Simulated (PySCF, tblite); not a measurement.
# C₄H₉SSe radical: geometry, infrared bands and EPR parameters

Aim: predict the infrared bands and EPR parameters of C₄H₉SSe radical (`CS[C](C)[Se]C`).

Programs: tblite 0.8.0 and PySCF 2.14.0, with density-fitted response routines of our own. Each step states its level of theory. These are calculated values for one molecule in the gas phase, unless marked as measured. Atoms are numbered from 0 throughout.

**1. The molecule as given**

15 atoms, charge 0, multiplicity 2; geometry from: force field or distance geometry start.

Bonds of the start (Å): C0–S1 1.80, S1–C2 1.81, C2–C3 1.48, C2–Se4 1.91, Se4–C5 1.92, C0–H6 1.11, C0–H7 1.11, C0–H8 1.12, C3–H9 1.12, C3–H10 1.11, C3–H11 1.11, C5–H12 1.14, C5–H13 1.10, C5–H14 1.11.

**2. Optimising the geometry with GFN2-xTB**

The job: settings as JSON, then the geometry in Å.

```
{"job": {"kind": "relax", "xc": "GFN2-xTB", "basis": "xTB"}, "charge": 0, "multiplicity": 2}
C     -2.796800     0.672000     0.323400
S     -1.726500    -0.362700    -0.691300
C     -0.222100    -0.881100     0.166900
C      0.646100    -1.726300    -0.689100
Se     0.638100     0.523400     1.140600
C      2.262500     1.174000     0.340700
H     -2.685100     0.462700     1.405600
H     -3.844300     0.421000     0.065300
H     -2.684800     1.764400     0.115900
H      0.451800    -2.797900    -0.420200
H      1.734100    -1.582400    -0.553900
H      0.430500    -1.657600    -1.778200
H      2.772900     1.930900     1.020900
H      3.017500     0.391600     0.147300
H      2.001900     1.676100    -0.615700
```

On the command line:

```console
OMP_NUM_THREADS=1 python probes_run.py task.json out
```

The driver reads the jobs from task.json and runs them one after another.

The program printed:

```text
step      E/eV     max force
  0    -529.98692    1.782
  1    -530.16237    1.087
  2    -530.23323    0.808
  3    -530.26770    0.600
  4    -530.31858    0.562
  5    -530.33963    0.402
  6    -530.35607    0.473
  7    -530.37155    0.466
  8    -530.38906    0.368
  9    -530.40499    0.430
 10    -530.41705    0.409
 11    -530.42619    0.292
 12    -530.43455    0.212
 13    -530.44130    0.222
 14    -530.44802    0.247
 15    -530.45601    0.261
 16    -530.46492    0.282
 17    -530.47366    0.324
 18    -530.48146    0.291
 19    -530.48906    0.222
 20    -530.49638    0.248
 21    -530.50247    0.251
 22    -530.50789    0.230
 23    -530.51211    0.212
 24    -530.51587    0.179
 25    -530.52017    0.169
 26    -530.52447    0.197
 27    -530.52771    0.139
 28    -530.53059    0.133
 29    -530.53239    0.106
 30    -530.53372    0.096
 31    -530.53515    0.109
 32    -530.53696    0.123
 33    -530.53910    0.122
 34    -530.54145    0.147
 35    -530.54390    0.157
 36    -530.54615    0.111
 37    -530.54799    0.094
 38    -530.54943    0.100
 39    -530.55080    0.113
 40    -530.55267    0.125
 41    -530.55500    0.135
 42    -530.55776    0.111
 43    -530.56038    0.136
 44    -530.56327    0.166
 45    -530.56696    0.174
 46    -530.57054    0.151
 47    -530.57329    0.111
 48    -530.57474    0.251
 49    -530.57753    0.158
 50    -530.58128    0.123
 51    -530.58672    0.114
 52    -530.59003    0.194
 53    -530.59153    0.129
 54    -530.59321    0.099
 55    -530.59473    0.096
 56    -530.59655    0.104
 57    -530.59824    0.125
 58    -530.60065    0.154
 59    -530.60344    0.143
 60    -530.60579    0.150
 61    -530.60847    0.095
 62    -530.60984    0.078
 63    -530.61062    0.068
 64    -530.61155    0.080
 65    -530.61232    0.069
 66    -530.61285    0.061
 67    -530.61322    0.045
 68    -530.61356    0.039
 69    -530.61389    0.046
 70    -530.61416    0.043
 71    -530.61441    0.045
 72    -530.61469    0.050
 73    -530.61503    0.044
 74    -530.61533    0.039
 75    -530.61553    0.027
 76    -530.61570    0.035
 77    -530.61591    0.037
 78    -530.61618    0.037
 79    -530.61648    0.045
 80    -530.61681    0.051
 81    -530.61725    0.059
 82    -530.61792    0.071
 83    -530.61867    0.060
 84    -530.61919    0.051
 85    -530.61946    0.044
 86    -530.61960    0.038
 87    -530.61976    0.034
 88    -530.61995    0.034
 89    -530.62018    0.042
 90    -530.62041    0.053
 91    -530.62071    0.056
 92    -530.62112    0.048
 93    -530.62155    0.042
 94    -530.62182    0.024
 95    -530.62199    0.033
 96    -530.62208    0.018
 97    -530.62212    0.011
 98    -530.62214    0.010
 99    -530.62217    0.009
```

Step by step: (not every step is listed)

| step | energy from step 0 (eV) | largest force (eV/Å) |
| --- | --- | --- |
| 0 | 0.0000 | 1.7816 |
| 1 | -0.1754 | 1.0872 |
| 2 | -0.2463 | 0.8080 |
| 3 | -0.2808 | 0.6003 |
| 4 | -0.3317 | 0.5621 |
| 5 | -0.3527 | 0.4021 |
| 6 | -0.3691 | 0.4725 |
| 7 | -0.3846 | 0.4655 |
| 8 | -0.4021 | 0.3681 |
| 16 | -0.4780 | 0.2818 |
| 24 | -0.5289 | 0.1795 |
| 32 | -0.5500 | 0.1231 |
| 40 | -0.5657 | 0.1253 |
| 48 | -0.5878 | 0.2513 |
| 56 | -0.6096 | 0.1044 |
| 64 | -0.6246 | 0.0798 |
| 72 | -0.6278 | 0.0501 |
| 80 | -0.6299 | 0.0507 |
| 88 | -0.6330 | 0.0342 |
| 94 | -0.6349 | 0.0237 |
| 95 | -0.6351 | 0.0326 |
| 96 | -0.6352 | 0.0183 |
| 97 | -0.6352 | 0.0112 |
| 98 | -0.6352 | 0.0099 |
| 99 | -0.6352 | 0.0086 |

Distances of close pairs at the start and the end, largest changes first:

| bond | before (Å) | after (Å) | change (Å) |
| --- | --- | --- | --- |
| S1–C2 | 1.808 | 1.739 | -0.069 |
| C5–H12 | 1.138 | 1.087 | -0.052 |
| Se4–C5 | 1.924 | 1.963 | +0.039 |
| C0–H8 | 1.118 | 1.085 | -0.032 |
| C3–H9 | 1.122 | 1.093 | -0.028 |
| C5–H14 | 1.111 | 1.087 | -0.025 |
| C3–H11 | 1.112 | 1.089 | -0.023 |
| C0–H7 | 1.108 | 1.085 | -0.023 |

The final coordinates are the input of the step that follows.

**3. Harmonic vibrations with GFN2-xTB**

The job: settings as JSON, then the geometry in Å.

```
{"job": {"kind": "ir", "xc": "GFN2-xTB", "basis": "xTB"}, "charge": 0, "multiplicity": 2}
C     -2.594532     0.673059     0.332423
S     -1.902592    -0.907222    -0.242002
C     -0.196057    -0.573193    -0.207971
C      0.647034    -1.621293    -0.862407
Se     0.510047     0.315931     1.335149
C      2.082110     1.108055     0.465507
H     -2.479838     0.749843     1.410534
H     -3.646097     0.671387     0.065826
H     -2.073204     1.484403    -0.165821
H      0.664067    -2.553253    -0.290690
H      1.672213    -1.270841    -0.970415
H      0.243870    -1.844840    -1.849386
H      2.385637     1.958811     1.069692
H      2.890546     0.383375     0.417476
H      1.792383     1.433768    -0.529827
```

The program printed:

```text
mode    cm-1     km/mol
  1      47.7      4.08
  2      70.4      4.11
  3     109.7      0.09
  4     120.5      1.76
  5     132.3      0.19
  6     154.5      1.27
  7     182.0      0.85
  8     261.1      1.55
  9     276.2      1.80
 10     325.5      3.14
 11     471.7      0.41
 12     551.7     28.47
 13     718.9     10.94
 14     749.3     27.57
 15     861.0      8.62
 16     865.4     16.71
 17     933.8      2.39
 18     943.3      5.25
 19    1006.0      5.40
 20    1073.5     42.19
 21    1117.4     21.29
 22    1273.1     11.66
 23    1306.5      0.09
 24    1389.8      6.65
 25    1426.4      5.64
 26    1431.5      7.80
 27    1439.7      5.23
 28    1440.7      8.94
 29    1463.2      3.11
 30    1471.3      1.32
 31    2937.0     12.68
 32    3006.9      3.20
 33    3012.1     18.60
 34    3015.6     10.62
 35    3019.3      7.07
 36    3020.6     11.88
 37    3029.6      8.73
 38    3036.6      3.65
 39    3061.4      3.50
```

The strongest bands and the atoms that carry them (share of the mass-weighted mode):

| cm⁻¹ | km/mol | atoms |
| --- | --- | --- |
| 552 | 28.5 | C5 70 %, Se4 16 % |
| 749 | 27.6 | C2 53 %, S1 20 %, H10 12 % |
| 865 | 16.7 | H12 43 %, H13 35 %, C5 14 % |
| 1074 | 42.2 | H10 27 %, H11 22 %, C2 22 %, C3 18 % |
| 1117 | 21.3 | C2 62 %, C3 28 % |
| 2937 | 12.7 | H9 91 % |
| 3012 | 18.6 | H11 89 % |
| 3021 | 11.9 | H13 29 %, H6 27 %, H14 22 % |

**4. EPR parameters: B3LYP/def2-TZVP-core+pcH-1**

Same as in step 3 but for these lines:

```diff
@@ -1,2 +1,2 @@
-{"job": {"kind": "ir", "xc": "GFN2-xTB", "basis": "xTB"}, "charge": 0, "multiplicity": 2}
+{"job": {"kind": "epr", "basis": "pcH-1"}, "charge": 0, "multiplicity": 2}
 C     -2.594532     0.673059     0.332423
```

Method: UKS B3LYP, def2-TZVP-core on Se, pcH-1 on C H S, non-relativistic, mean-field spin-orbit, GIAO.

The program printed:

```text
UKS, coarse grid
  cycle   1  E = -2957.54337965  |g| = 1.47e+00
  cycle   2  E = -2957.52995135  |g| = 6.47e-01
  cycle   3  E = -2957.55832033  |g| = 4.02e-01
  cycle   4  E = -2957.60729262  |g| = 1.06e-01
  cycle   5  E = -2957.61314278  |g| = 2.38e-02
  cycle   6  E = -2957.61341512  |g| = 8.24e-03
  cycle   7  E = -2957.61345662  |g| = 2.71e-03
  cycle   8  E = -2957.61346217  |g| = 1.11e-03
  cycle   9  E = -2957.61346485  |g| = 3.90e-04
UKS, final grid
  cycle   1  E = -2957.61345886  |g| = 4.45e-04
  cycle   2  E = -2957.61345876  |g| = 6.39e-04
  cycle   3  E = -2957.61345898  |g| = 7.19e-05
  cycle   4  E = -2957.61345898  |g| = 4.70e-05
  cycle   5  E = -2957.61345898  |g| = 1.81e-05
E = -2957.61345898 Eh   <S^2> = 0.7554 (exact 0.7500)
g shifts (ppm)      1          2          3
  rmc          -177       -177       -177
  gc             14         41         32
  oz_so       -2568       3569      17988
  total       -2724       3435      17848
hyperfine (MHz)  atom isotope    a_iso     a_fc   dipolar eigenvalues
    0   13C       5.60       5.56     -1.77     -1.13      2.90
    1   33S       3.80       4.13    -19.12    -15.18     34.30
    2   13C     197.52     196.13    -63.32    -62.73    126.05
    3   13C     -13.45     -13.50     -1.94     -1.46      3.41
    4  77Se     -15.82      -9.91    -79.70    -53.23    132.93
    5   13C      18.88      18.96     -1.74     -1.47      3.21
    6    1H       3.82       3.81     -2.61     -1.40      4.01
    7    1H      -0.98      -0.99     -2.01     -1.52      3.53
    8    1H       8.53       8.52     -3.27     -2.26      5.53
    9    1H     100.29     100.30     -3.58     -2.40      5.98
   10    1H      26.78      26.72     -4.47     -3.93      8.40
   11    1H      16.38      16.37     -4.36     -3.86      8.22
   12    1H      -0.14      -0.15     -1.75     -1.26      3.02
   13    1H      -0.10      -0.08     -2.10     -1.54      3.64
   14    1H       2.93       2.91     -3.73     -1.91      5.64
```

Wall time 2.5 min (1 thread of AMD EPYC 7B13, shared host); peak memory 1.3 GiB.

Principal g values 1.99960, 2.00575, 2.02017; g(iso) = 2.00851, against 2.00232 for a free electron.

Mean a(iso) over the nuclei that a row names, and the largest dipolar term of the row (other rows stand at the frozen geometry):

| nuclei | isotope | a(iso) (MHz) | a(iso) (G, at g = 2.0023) | largest dipolar term (MHz) |
| --- | --- | --- | --- | --- |
| C2 | 13C | 197.5 | 70.5 | 126.0 |
| H9, H10, H11 | 1H | 47.8 | 17.1 | 8.4 |
| C5 | 13C | 18.9 | 6.7 | 3.2 |
| Se4 | 77Se | -15.8 | -5.6 | 132.9 |
| C3 | 13C | -13.5 | -4.8 | 3.4 |
| C0 | 13C | 5.6 | 2.0 | 2.9 |
| S1 | 33S | 3.8 | 1.4 | 34.3 |
| H6, H7, H8 | 1H | 3.8 | 1.4 | 5.5 |
| H12, H13, H14 | 1H | 0.9 | 0.3 | 5.6 |

Mulliken spin populations:

C0 0.00; S1 0.13; C2 0.73; C3 -0.05; Se4 0.08; C5 0.01; H6 0.00; H7 0.00; H8 0.01; H9 0.06; H10 0.01; H11 0.01; H12 0.00; H13 0.00; H14 0.01

In first order the couplings over 0.8 MHz of 1H give 64 distinct lines over 56.2 G, if the averaged nuclei exchange fast; the same motion can average rows kept apart here too.

The fields below are evaluated on a grid from the run's orbitals.

ELF in a plane through or near 9 of the atoms.

Ten even steps from '0' (0.00) to '9' (1.00):
```
0000000000000000000000000000
0000000000000000000000000000
0000000000000000000000000000
0000000499600000000000000000
0000001899920021000000000000
0000001799920263000000000000
0000001375543685001210000000
0000026879165674015532220000
0000179996563452036248995000
0000059993113773036179997000
0000003310004646558768995000
0000000028746528722620110000
0000000399963855522740000000
0000000499928421578851000000
0000000023356620278741000000
0000000000135510035310000000
0000000000001100000000000000
0000000000000000000000000000
0000000000000000000000000000
0000000000000000000000000000
```
The map spans 12.6 Å across and 10.1 Å up, centred on the molecule. Atoms in the plane (x, y in Å): C0 (2.7, 0.5), S1 (1.8, -1.1), C2 (0.1, -0.6), C3 (-0.8, -1.8), C5 (-2.0, 1.4), H7 (3.7, 0.3), H10 (-1.8, -1.4), H12 (-2.2, 2.4), H13 (-2.8, 0.8).

On the surface of density 0.002 e/bohr³ the electrostatic potential runs from -0.80 V near Se4 to 0.89 V near H12.

The spin density lies nearest to C2 56 %; S1 16 %; Se4 14 %.

**5. Results**

| quantity | value |
| --- | --- |
| strongest single infrared mode (GFN2-xTB) | 1074 cm⁻¹, 42 km/mol |
| zero-point energy (GFN2-xTB) | 72.6 kcal/mol |
| g(iso) (B3LYP) | 2.00851 |
| ⟨S²⟩ | 0.755 (exact 0.75) |
| largest a(iso) (averaged by class) | 13C on C2, 197.5 MHz |
| potential on the surface of density 0.002 e/bohr³, 1st and 99th percentile | -0.80 V and 0.89 V |

What this shows: Relaxing lowered the energy by 0.635 eV in 99 steps; the close pair that moved most is S1–C2, from 1.808 to 1.739 Å. All 39 modes are real, so the xTB geometry is a minimum. The strongest single mode, at 1074 cm⁻¹, is spread over several atoms, H10, H11, C2, C3 among them. Unscaled tight-binding wavenumbers are off by several per cent, some by more. Its intensities can rank the bands wrongly. C2 carries the largest spin population, 0.73 e. The isotropic g lies 6.2 ppt above the free-electron value. The hyperfine terms hold no scalar relativity, which the heavier nuclei need. These values are for one conformer; the search (at its own cheap level) found 2 more, at 0.54, 1.23 kcal/mol, and measured spectra average over such forms.
